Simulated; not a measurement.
# CH4AlCl2FO: two geometries relaxed, part 3 of 3

Aim: relax the geometries before and after the reaction (exchange4), and see whether they are two minima and how far apart in energy. Meant to form: Al1–O6, H5–F2; to break: Al1–F2, H5–O6. The start is a guess near the saddle point, from which both ends are pulled out.

RKS B3LYP/def2-SVP. Earlier steps stand in the parts before.

## (4) A restrained relaxation towards end B

Springs on the bonds that form and break draw the guess towards this end; the thresholds are loose.

File input.yaml:

```yaml
crystal:
  periodic: [false, false, false]
  atoms:
    - { symbol: Al, position_ang: [-0.8246, 1.4246, -0.6881] }
    - { symbol: F, position_ang: [1.271, 1.6184, -0.5076] }
    - { symbol: Cl, position_ang: [-1.1435, 0.717, -2.5481] }
    - { symbol: Cl, position_ang: [-1.6731, 2.7132, 0.5979] }
    - { symbol: H, position_ang: [0.9278, 0.6577, 0.1345] }
    - { symbol: O, position_ang: [0.0285, -0.1054, 0.6101] }
    - { symbol: C, position_ang: [0.3012, -1.481, 0.593] }
    - { symbol: H, position_ang: [-0.5859, -2.022, 0.9282] }
    - { symbol: H, position_ang: [1.1239, -1.6868, 1.2859] }
    - { symbol: H, position_ang: [0.5749, -1.8358, -0.4058] }
basis:
  gaussian: { orbitals: def2-SVP }
hamiltonian:
  xc: b3lyp
relax:
  f_tol: 0.15
  max_steps: 25
  restrain:
    - { distance: [0, 5], at: 1.87, k: 30.0 }
    - { distance: [4, 1], at: 0.88, k: 30.0 }
    - { distance: [0, 1], at: 3.08, k: 30.0 }
    - { distance: [4, 5], at: 2.27, k: 30.0 }
```

Command:

```
$ dft run input.yaml --threads 2 --pin off --max-ram 3072MiB --backend cpu --events-out ev --progress --plain --runs-dir out
```

Log:

```text
Warning: RAYON_NUM_THREADS=2 ignored (pool sized by the plan → 2); use --threads N
The last accepted step is kept in <dir> (removed where the run ends without a failure and the disk answers)
Engine: dft, x86_64-unknown-linux-gnu
Functional definition: B3LYP
  parameter a0 = 0.2
  parameter ax = 0.72
  parameter ac = 0.81
  exchange = (1 - a0 - ax)*slater_x + ax*b88_x + a0*exact_x
  correlation = (1 - ac)*vwn_rpa_c + ac*lyp_c
1177 factors; integrals over basis functions are off by at most 3.1e-4 eV
mean field evaluation 1: about -37494.3111 eV, gradient 5.3e1 eV
mean field evaluation 2: about -37485.4316 eV, gradient 8.7e1 eV
mean field evaluation 4: about -37500.0119 eV, gradient 4.5e0 eV
mean field evaluation 8: about -37500.0613 eV, gradient 4.6e-1 eV
mean field evaluation 16: about -37500.0617 eV, gradient 1.7e-5 eV
mean field -37500.06171545 eV, -1378.1018495882 hartree, gradient 1.7e-5 eV, S^2 0.000000; 0 other end points of the search recorded, 0 dependent functions left out
the calculation of the forces begins
reference -37500.06197861 eV, -1378.1018592590 hartree; 37, 37 occupied and 79, 79 virtual orbitals, 1177 factors
relax step   1: F+E_penalty+E_count = -37500.06171545 eV  Δ(F+E_penalty+E_count) = +0.000e0 eV  max|allowed force component| = 3.786e0 eV/Å  E_restraint = 32.02951338 eV  max|allowed force component, restraints' pulls added| = 2.484e1 eV/Å  Δτ_max = 0.0000 Å  (28 SCF iters, accepted)
  distance Al 0 - O 5 = 2.1804 Å
  distance H 4 - F 1 = 1.2054 Å
  distance Al 0 - F 1 = 2.1123 Å
  distance H 4 - O 5 = 1.2717 Å
these checks for a lower state are left out or cut short: starts, cluster_reference, orbital_swaps, neighbouring_geometries, increment
1177 factors; integrals over basis functions are off by at most 4.6e-4 eV
mean field -37499.55721280 eV, -1378.0833094578 hartree, gradient 1.6e-5 eV, S^2 0.000000; 0 other end points of the search recorded, 0 dependent functions left out
the calculation of the forces begins
reference -37499.55747425 eV, -1378.0833190656 hartree; 37, 37 occupied and 79, 79 virtual orbitals, 1177 factors
relax step   2: F+E_penalty+E_count = -37499.55721280 eV  Δ(F+E_penalty+E_count) = +5.045e-1 eV  max|allowed force component| = 3.031e0 eV/Å  E_restraint = 14.52078256 eV  max|allowed force component, restraints' pulls added| = 1.793e1 eV/Å  Δτ_max = 0.1948 Å  (34 SCF iters, accepted)
  distance Al 0 - O 5 = 2.0808 Å
  distance H 4 - F 1 = 1.0702 Å
  distance Al 0 - F 1 = 2.4382 Å
  distance H 4 - O 5 = 1.5805 Å
these checks for a lower state are left out or cut short: starts, cluster_reference, orbital_swaps, neighbouring_geometries, increment
1177 factors; integrals over basis functions are off by at most 3.6e-4 eV
mean field evaluation 32: about -37499.5820 eV, gradient 1.6e-5 eV
mean field -37499.58200130 eV, -1378.0842204183 hartree, gradient 1.6e-5 eV, S^2 0.000000; 0 other end points of the search recorded, 0 dependent functions left out
the calculation of the forces begins
reference -37499.58226090 eV, -1378.0842299582 hartree; 37, 37 occupied and 79, 79 virtual orbitals, 1177 factors
relax step   3: F+E_penalty+E_count = -37499.58200130 eV  Δ(F+E_penalty+E_count) = -2.479e-2 eV  max|allowed force component| = 3.222e0 eV/Å  E_restraint = 4.64210512 eV  max|allowed force component, restraints' pulls added| = 1.054e1 eV/Å  Δτ_max = 0.1947 Å  (35 SCF iters, accepted)
  distance Al 0 - O 5 = 1.9806 Å
  distance H 4 - F 1 = 0.9337 Å
  distance Al 0 - F 1 = 2.6926 Å
  distance H 4 - O 5 = 1.8902 Å
these checks for a lower state are left out or cut short: starts, cluster_reference, orbital_swaps, neighbouring_geometries, increment
1177 factors; integrals over basis functions are off by at most 4.0e-4 eV
mean field -37499.76186918 eV, -1378.0908304408 hartree, gradient 1.5e-5 eV, S^2 0.000000; 0 other end points of the search recorded, 0 dependent functions left out
the calculation of the forces begins
reference -37499.76212800 eV, -1378.0908399522 hartree; 37, 37 occupied and 79, 79 virtual orbitals, 1177 factors
relax step   4: F+E_penalty+E_count = -37499.76186918 eV  Δ(F+E_penalty+E_count) = -1.799e-1 eV  max|allowed force component| = 2.531e0 eV/Å  E_restraint = 0.29803691 eV  max|allowed force component, restraints' pulls added| = 3.952e0 eV/Å  Δτ_max = 0.1943 Å  (29 SCF iters, accepted)
  distance Al 0 - O 5 = 1.8397 Å
  distance H 4 - F 1 = 0.8859 Å
  distance Al 0 - F 1 = 2.9733 Å
  distance H 4 - O 5 = 2.1832 Å
these checks for a lower state are left out or cut short: starts, cluster_reference, orbital_swaps, neighbouring_geometries, increment
1177 factors; integrals over basis functions are off by at most 4.0e-4 eV
mean field -37500.15944290 eV, -1378.1054410057 hartree, gradient 6.3e-6 eV, S^2 0.000000; 0 other end points of the search recorded, 0 dependent functions left out
the calculation of the forces begins
reference -37500.15970205 eV, -1378.1054505291 hartree; 37, 37 occupied and 79, 79 virtual orbitals, 1177 factors
relax step   5: F+E_penalty+E_count = -37500.15944290 eV  Δ(F+E_penalty+E_count) = -3.976e-1 eV  max|allowed force component| = 1.413e0 eV/Å  E_restraint = 0.11938169 eV  max|allowed force component, restraints' pulls added| = 7.999e-1 eV/Å  Δτ_max = 0.1938 Å  (30 SCF iters, accepted)
  distance Al 0 - O 5 = 1.7938 Å
  distance H 4 - F 1 = 0.9254 Å
  distance Al 0 - F 1 = 3.0705 Å
  distance H 4 - O 5 = 2.2715 Å
these checks for a lower state are left out or cut short: starts, cluster_reference, orbital_swaps, neighbouring_geometries, increment
1177 factors; integrals over basis functions are off by at most 3.9e-4 eV
mean field -37500.20655995 eV, -1378.1071725253 hartree, gradient 2.0e-5 eV, S^2 0.000000; 0 other end points of the search recorded, 0 dependent functions left out
the calculation of the forces begins
reference -37500.20681744 eV, -1378.1071819878 hartree; 37, 37 occupied and 79, 79 virtual orbitals, 1177 factors
relax step   6: F+E_penalty+E_count = -37500.20655995 eV  Δ(F+E_penalty+E_count) = -4.712e-2 eV  max|allowed force component| = 1.519e0 eV/Å  E_restraint = 0.10427588 eV  max|allowed force component, restraints' pulls added| = 4.692e-1 eV/Å  Δτ_max = 0.2000 Å  (28 SCF iters, accepted)
  distance Al 0 - O 5 = 1.7976 Å
  distance H 4 - F 1 = 0.9201 Å
  distance Al 0 - F 1 = 3.0701 Å
  distance H 4 - O 5 = 2.2679 Å
these checks for a lower state are left out or cut short: starts, cluster_reference, orbital_swaps, neighbouring_geometries, increment
1177 factors; integrals over basis functions are off by at most 3.6e-4 eV
mean field -37500.22656893 eV, -1378.1079078418 hartree, gradient 1.2e-5 eV, S^2 0.000000; 0 other end points of the search recorded, 0 dependent functions left out
the calculation of the forces begins
reference -37500.22682653 eV, -1378.1079173082 hartree; 37, 37 occupied and 79, 79 virtual orbitals, 1177 factors
relax step   7: F+E_penalty+E_count = -37500.22656893 eV  Δ(F+E_penalty+E_count) = -2.001e-2 eV  max|allowed force component| = 1.339e0 eV/Å  E_restraint = 0.10277958 eV  max|allowed force component, restraints' pulls added| = 3.495e-1 eV/Å  Δτ_max = 0.0674 Å  (29 SCF iters, accepted)
  distance Al 0 - O 5 = 1.7985 Å
  distance H 4 - F 1 = 0.9197 Å
  distance Al 0 - F 1 = 3.0680 Å
  distance H 4 - O 5 = 2.2656 Å
these checks for a lower state are left out or cut short: starts, cluster_reference, orbital_swaps, neighbouring_geometries, increment
1177 factors; integrals over basis functions are off by at most 3.4e-4 eV
mean field evaluation 64: about -37500.2396 eV, gradient 1.2e-1 eV
mean field -37500.23969580 eV, -1378.1083902453 hartree, gradient 1.3e-5 eV, S^2 0.000000; 0 other end points of the search recorded, 0 dependent functions left out
the calculation of the forces begins
reference -37500.23995337 eV, -1378.1083997109 hartree; 37, 37 occupied and 79, 79 virtual orbitals, 1177 factors
relax step   8: F+E_penalty+E_count = -37500.23969580 eV  Δ(F+E_penalty+E_count) = -1.313e-2 eV  max|allowed force component| = 1.382e0 eV/Å  E_restraint = 0.09738177 eV  max|allowed force component, restraints' pulls added| = 2.361e-1 eV/Å  Δτ_max = 0.1078 Å  (27 SCF iters, accepted)
  distance Al 0 - O 5 = 1.7997 Å
  distance H 4 - F 1 = 0.9179 Å
  distance Al 0 - F 1 = 3.0697 Å
  distance H 4 - O 5 = 2.2665 Å
these checks for a lower state are left out or cut short: starts, cluster_reference, orbital_swaps, neighbouring_geometries, increment
1177 factors; integrals over basis functions are off by at most 3.3e-4 eV
mean field -37500.24177682 eV, -1378.1084667215 hartree, gradient 8.2e-6 eV, S^2 0.000000; 0 other end points of the search recorded, 0 dependent functions left out
the calculation of the forces begins
reference -37500.24203430 eV, -1378.1084761837 hartree; 37, 37 occupied and 79, 79 virtual orbitals, 1177 factors
relax step   9: F+E_penalty+E_count = -37500.24177682 eV  Δ(F+E_penalty+E_count) = -2.081e-3 eV  max|allowed force component| = 1.388e0 eV/Å  E_restraint = 0.09684024 eV  max|allowed force component, restraints' pulls added| = 2.118e-1 eV/Å  Δτ_max = 0.0123 Å  (24 SCF iters, accepted)
  distance Al 0 - O 5 = 1.7998 Å
  distance H 4 - F 1 = 0.9175 Å
  distance Al 0 - F 1 = 3.0694 Å
  distance H 4 - O 5 = 2.2659 Å
these checks for a lower state are left out or cut short: starts, cluster_reference, orbital_swaps, neighbouring_geometries, increment
1177 factors; integrals over basis functions are off by at most 3.2e-4 eV
mean field -37500.24381466 eV, -1378.1085416106 hartree, gradient 1.6e-5 eV, S^2 0.000000; 0 other end points of the search recorded, 0 dependent functions left out
the calculation of the forces begins
reference -37500.24407236 eV, -1378.1085510808 hartree; 37, 37 occupied and 79, 79 virtual orbitals, 1177 factors
relax step  10: F+E_penalty+E_count = -37500.24381466 eV  Δ(F+E_penalty+E_count) = -2.038e-3 eV  max|allowed force component| = 1.359e0 eV/Å  E_restraint = 0.08724838 eV  max|allowed force component, restraints' pulls added| = 2.126e-1 eV/Å  Δτ_max = 0.1433 Å  (28 SCF iters, accepted)
  distance Al 0 - O 5 = 1.8025 Å
  distance H 4 - F 1 = 0.9119 Å
  distance Al 0 - F 1 = 3.0677 Å
  distance H 4 - O 5 = 2.2606 Å
these checks for a lower state are left out or cut short: starts, cluster_reference, orbital_swaps, neighbouring_geometries, increment
1177 factors; integrals over basis functions are off by at most 3.2e-4 eV
mean field -37500.24445081 eV, -1378.1085649886 hartree, gradient 2.2e-5 eV, S^2 0.000000; 0 other end points of the search recorded, 0 dependent functions left out
the calculation of the forces begins
reference -37500.24470850 eV, -1378.1085744585 hartree; 37, 37 occupied and 79, 79 virtual orbitals, 1177 factors
relax step  11: F+E_penalty+E_count = -37500.24445081 eV  Δ(F+E_penalty+E_count) = -6.361e-4 eV  max|allowed force component| = 1.344e0 eV/Å  E_restraint = 0.08671934 eV  max|allowed force component, restraints' pulls added| = 2.030e-1 eV/Å  Δτ_max = 0.0154 Å  (23 SCF iters, accepted)
  distance Al 0 - O 5 = 1.8028 Å
  distance H 4 - F 1 = 0.9120 Å
  distance Al 0 - F 1 = 3.0679 Å
  distance H 4 - O 5 = 2.2607 Å
these checks for a lower state are left out or cut short: starts, cluster_reference, orbital_swaps, neighbouring_geometries, increment
1177 factors; integrals over basis functions are off by at most 3.3e-4 eV
mean field -37500.23061191 eV, -1378.1080564186 hartree, gradient 1.5e-5 eV, S^2 0.000000; 0 other end points of the search recorded, 0 dependent functions left out
the calculation of the forces begins
reference -37500.23086915 eV, -1378.1080658717 hartree; 37, 37 occupied and 79, 79 virtual orbitals, 1177 factors
relax step  12: F+E_penalty+E_count = -37500.23061191 eV  Δ(F+E_penalty+E_count) = +1.384e-2 eV  max|allowed force component| = 1.449e0 eV/Å  E_restraint = 0.16062566 eV  max|allowed force component, restraints' pulls added| = 3.050e0 eV/Å  Δτ_max = 0.1525 Å  (29 SCF iters, rejected (line search))
  distance Al 0 - O 5 = 1.8020 Å
  distance H 4 - F 1 = 0.9576 Å
  distance Al 0 - F 1 = 3.0726 Å
  distance H 4 - O 5 = 2.2673 Å
these checks for a lower state are left out or cut short: starts, cluster_reference, orbital_swaps, neighbouring_geometries, increment
1177 factors; integrals over basis functions are off by at most 3.0e-4 eV
mean field evaluation 96: about -37500.2269 eV, gradient 3.3e-2 eV
mean field -37500.24794176 eV, -1378.1086932787 hartree, gradient 1.2e-5 eV, S^2 0.000000; 0 other end points of the search recorded, 0 dependent functions left out
the calculation of the forces begins
reference -37500.24819956 eV, -1378.1087027527 hartree; 37, 37 occupied and 79, 79 virtual orbitals, 1177 factors
relax step  13: F+E_penalty+E_count = -37500.24794176 eV  Δ(F+E_penalty+E_count) = -3.491e-3 eV  max|allowed force component| = 1.316e0 eV/Å  E_restraint = 0.08680371 eV  max|allowed force component, restraints' pulls added| = 6.191e-2 eV/Å  Δτ_max = 0.0763 Å  (28 SCF iters, accepted)
  distance Al 0 - O 5 = 1.8033 Å
  distance H 4 - F 1 = 0.9142 Å
  distance Al 0 - F 1 = 3.0699 Å
  distance H 4 - O 5 = 2.2618 Å
1177 factors; integrals over basis functions are off by at most 3.0e-4 eV
mean field -37500.24794176 eV, -1378.1086932787 hartree, gradient 1.2e-5 eV, S^2 0.000000; 1 other end points of the search recorded, 0 dependent functions left out
the calculation of the forces begins
reference -37500.24819956 eV, -1378.1087027527 hartree; 37, 37 occupied and 79, 79 virtual orbitals, 1177 factors
Total energy: -37500.24819956 eV, -1378.1087027527 hartree
Atom 0 at    -1.057756     0.996633    -0.462558 Å, force     1.299340    -1.088141     1.252128 eV/Å
Atom 1 at     1.904545     1.788635    -0.314273 Å, force    -0.090069     0.668739    -0.799047 eV/Å
Atom 2 at    -1.442907     0.383730    -2.423149 Å, force     0.009568     0.001490     0.012435 eV/Å
Atom 3 at    -1.827045     2.752682     0.351690 Å, force     0.001885    -0.011357    -0.013275 eV/Å
Atom 4 at     1.730926     1.166645     0.332839 Å, force    -0.388761    -0.873168     0.822290 eV/Å
Atom 5 at    -0.129069    -0.081815     0.644874 Å, force    -0.825857     1.315603    -1.297535 eV/Å
Atom 6 at     0.143169    -1.459187     0.489216 Å, force     0.017963    -0.006444     0.024103 eV/Å
Atom 7 at    -0.666665    -2.073987     0.922065 Å, force     0.001861    -0.015093     0.002741 eV/Å
Atom 8 at     1.073832    -1.712268     1.025977 Å, force    -0.007224    -0.001814     0.006310 eV/Å
Atom 9 at     0.271170    -1.761170    -0.566681 Å, force    -0.018705     0.010184    -0.010149 eV/Å
Dipole moment:     0.003576    -0.473954     0.163212 e Å
```

Wall time 41 s (2 threads of Intel Xeon Platinum 8488C (Sapphire Rapids), shared host); peak memory 0.3 GiB.

Step by step:

| step | energy from step 1 (eV) | largest force component (eV/Å) |
| --- | --- | --- |
| 1 | 0.0000 | 3.7862 |
| 2 | 0.5045 | 3.0310 |
| 3 | 0.4797 | 3.2223 |
| 4 | 0.2998 | 2.5312 |
| 5 | -0.0977 | 1.4125 |
| 6 | -0.1448 | 1.5187 |
| 7 | -0.1649 | 1.3391 |
| 8 | -0.1780 | 1.3818 |
| 9 | -0.1801 | 1.3879 |
| 10 | -0.1821 | 1.3592 |
| 11 | -0.1827 | 1.3442 |
| 12x | -0.1689 | 1.4488 |
| 13 | -0.1862 | 1.3156 |

Step 1 is the start. 1 step was tried and not accepted (marked x). Energies and forces in the table leave out the springs, which the log lists apart; the run stops on the force with the springs' pull added.

After: Bond lengths: Al1–Cl3 2.090 Å, Al1–Cl4 2.083 Å, F2–H5 0.914 Å, Al1–O6 1.803 Å, O6–C7 1.413 Å, C7–H8 1.105 Å, C7–H9 1.104 Å, C7–H10 1.106 Å. Angles: Cl3–Al1–Cl4 123.1°, Cl3–Al1–O6 119.7°, Cl4–Al1–O6 117.0°, Al1–O6–C7 127.9°, O6–C7–H8 111.0°, O6–C7–H9 109.4°, O6–C7–H10 113.2°, H8–C7–H9 107.4°, H8–C7–H10 107.9°, H9–C7–H10 107.7°.

Pairs that crossed the distance rule for bonds on the way: came closer F2–H5; moved apart Al1–F2.

## (5) Relaxing end B

It starts where the restrained run ended.

File input.yaml:

```yaml
crystal:
  periodic: [false, false, false]
  atoms:
    - { symbol: Al, position_ang: [-1.057756, 0.996633, -0.462558] }
    - { symbol: F, position_ang: [1.904545, 1.788635, -0.314273] }
    - { symbol: Cl, position_ang: [-1.442907, 0.38373, -2.423149] }
    - { symbol: Cl, position_ang: [-1.827045, 2.752682, 0.35169] }
    - { symbol: H, position_ang: [1.730926, 1.166645, 0.332839] }
    - { symbol: O, position_ang: [-0.129069, -0.081815, 0.644874] }
    - { symbol: C, position_ang: [0.143169, -1.459187, 0.489216] }
    - { symbol: H, position_ang: [-0.666665, -2.073987, 0.922065] }
    - { symbol: H, position_ang: [1.073832, -1.712268, 1.025977] }
    - { symbol: H, position_ang: [0.27117, -1.76117, -0.566681] }
basis:
  gaussian: { orbitals: def2-SVP }
hamiltonian:
  xc: b3lyp
relax:
  f_tol: 0.03
  max_steps: 50
```

Command:

```
$ dft run input.yaml --threads 2 --pin off --max-ram 3072MiB --backend cpu --events-out ev --progress --plain --runs-dir out
```

Log, shortened:

```text
Warning: RAYON_NUM_THREADS=2 ignored (pool sized by the plan → 2); use --threads N
[...]
[... 1 set-up line as earlier in the session ...]
[...]
1171 factors; integrals over basis functions are off by at most 3.1e-4 eV
[...]
mean field -37500.24793889 eV, -1378.1086931732 hartree, gradient 3.1e-5 eV, S^2 0.000000; 0 other end points of the search recorded, 0 dependent functions left out
[...]
relax step  10: F+E_penalty+E_count = -37501.52205591 eV  Δ(F+E_penalty+E_count) = -1.797e-1 eV  max|allowed force component| = 3.519e0 eV/Å  Δτ_max = 0.1948 Å  (34 SCF iters, accepted)
[...]
relax step  12: F+E_penalty+E_count = -37501.87297710 eV  Δ(F+E_penalty+E_count) = -3.383e-2 eV  max|allowed force component| = 1.659e0 eV/Å  Δτ_max = 0.2000 Å  (29 SCF iters, accepted)
[...]
relax step  13: F+E_penalty+E_count = -37501.98831922 eV  Δ(F+E_penalty+E_count) = -1.153e-1 eV  max|allowed force component| = 4.327e-1 eV/Å  Δτ_max = 0.1808 Å  (29 SCF iters, accepted)
[...]
```

## (6) More of the same log: end point B relaxed

The log, continued, shortened:

```text
1173 factors; integrals over basis functions are off by at most 1.4e-3 eV
mean field -37502.00429044 eV, -1378.1732379023 hartree, gradient 7.7e-6 eV, S^2 0.000000; 0 other end points of the search recorded, 0 dependent functions left out
[...]
reference -37502.00456284 eV, -1378.1732479128 hartree; 37, 37 occupied and 79, 79 virtual orbitals, 1173 factors
[...]
Atom 6 at     0.185124    -1.379565     0.485620 Å, force    -0.000474    -0.004140     0.005881 eV/Å
Atom 7 at    -0.881261    -1.471235     0.725521 Å, force     0.017072    -0.000296    -0.004140 eV/Å
Atom 8 at     0.781770    -1.857345     1.275337 Å, force    -0.012681     0.011141    -0.016034 eV/Å
Atom 9 at     0.383736    -1.834310    -0.495641 Å, force    -0.004892     0.008970     0.015468 eV/Å
Dipole moment:     0.567022    -1.022675     0.493952 e Å
```

Run time: 69 s. Hardware: 2 threads of Intel Xeon Platinum 8488C (Sapphire Rapids), shared host; peak memory 0.29 GiB.

Step by step:

| step | energy from step 1 (eV) | largest force component (eV/Å) |
| --- | --- | --- |
| 1 | 0.0000 | 1.3157 |
| 2 | -0.2234 | 0.9560 |
| 3 | -0.4429 | 0.4299 |
| 4 | -0.6512 | 0.4776 |
| 5 | -0.7075 | 1.1636 |
| 6 | -0.7439 | 0.9536 |
| 7 | -0.8284 | 0.6509 |
| 8 | -0.8752 | 0.6493 |
| 9 | -1.0944 | 1.2246 |
| 10 | -1.2741 | 3.5189 |
| 11 | -1.5912 | 0.7689 |
| 12 | -1.6250 | 1.6587 |
| 13 | -1.7404 | 0.4327 |
| 14 | -1.7564 | 0.3758 |
| 15 | -1.7838 | 0.2958 |
| 16 | -1.7957 | 0.1773 |
| 17 | -1.7986 | 0.1563 |
| 18 | -1.8018 | 0.0610 |
| 19 | -1.8027 | 0.0487 |
| 20 | -1.8029 | 0.0420 |
| 21 | -1.8032 | 0.0171 |

Step 1 is the start.

After: Bond lengths: Al1–F2 1.680 Å, Al1–Cl3 2.122 Å, Al1–Cl4 2.110 Å, Al1–O6 1.944 Å, H5–O6 0.972 Å, O6–C7 1.443 Å, C7–H8 1.097 Å, C7–H9 1.099 Å, C7–H10 1.100 Å. Angles (14 of 15 angles, heavy atoms first): F2–Al1–Cl3 116.3°, F2–Al1–Cl4 117.6°, F2–Al1–O6 91.0°, Cl3–Al1–Cl4 117.2°, Cl3–Al1–O6 102.2°, Cl4–Al1–O6 106.6°, Al1–O6–C7 127.8°, Al1–O6–H5 106.5°, H5–O6–C7 112.8°, O6–C7–H8 106.7°, O6–C7–H9 109.1°, O6–C7–H10 110.5°, H8–C7–H9 109.5°, H8–C7–H10 109.6°.

Pairs that crossed the distance rule for bonds on the way: came closer Al1–F2, H5–O6; moved apart F2–H5.

## (7) Summary of results

This closing draws on all 3 parts.

```
                           quantity                     value
                              end A  13 moves, 1.110 eV lower
                              end B  20 moves, 1.803 eV lower
largest difference between the ends                    0.04 Å
            end B relative to end A                 -0.000 eV
```

The two relaxations end at one structure, within 0.04 Å: no second minimum was found from this start, which doesn't rule one out.
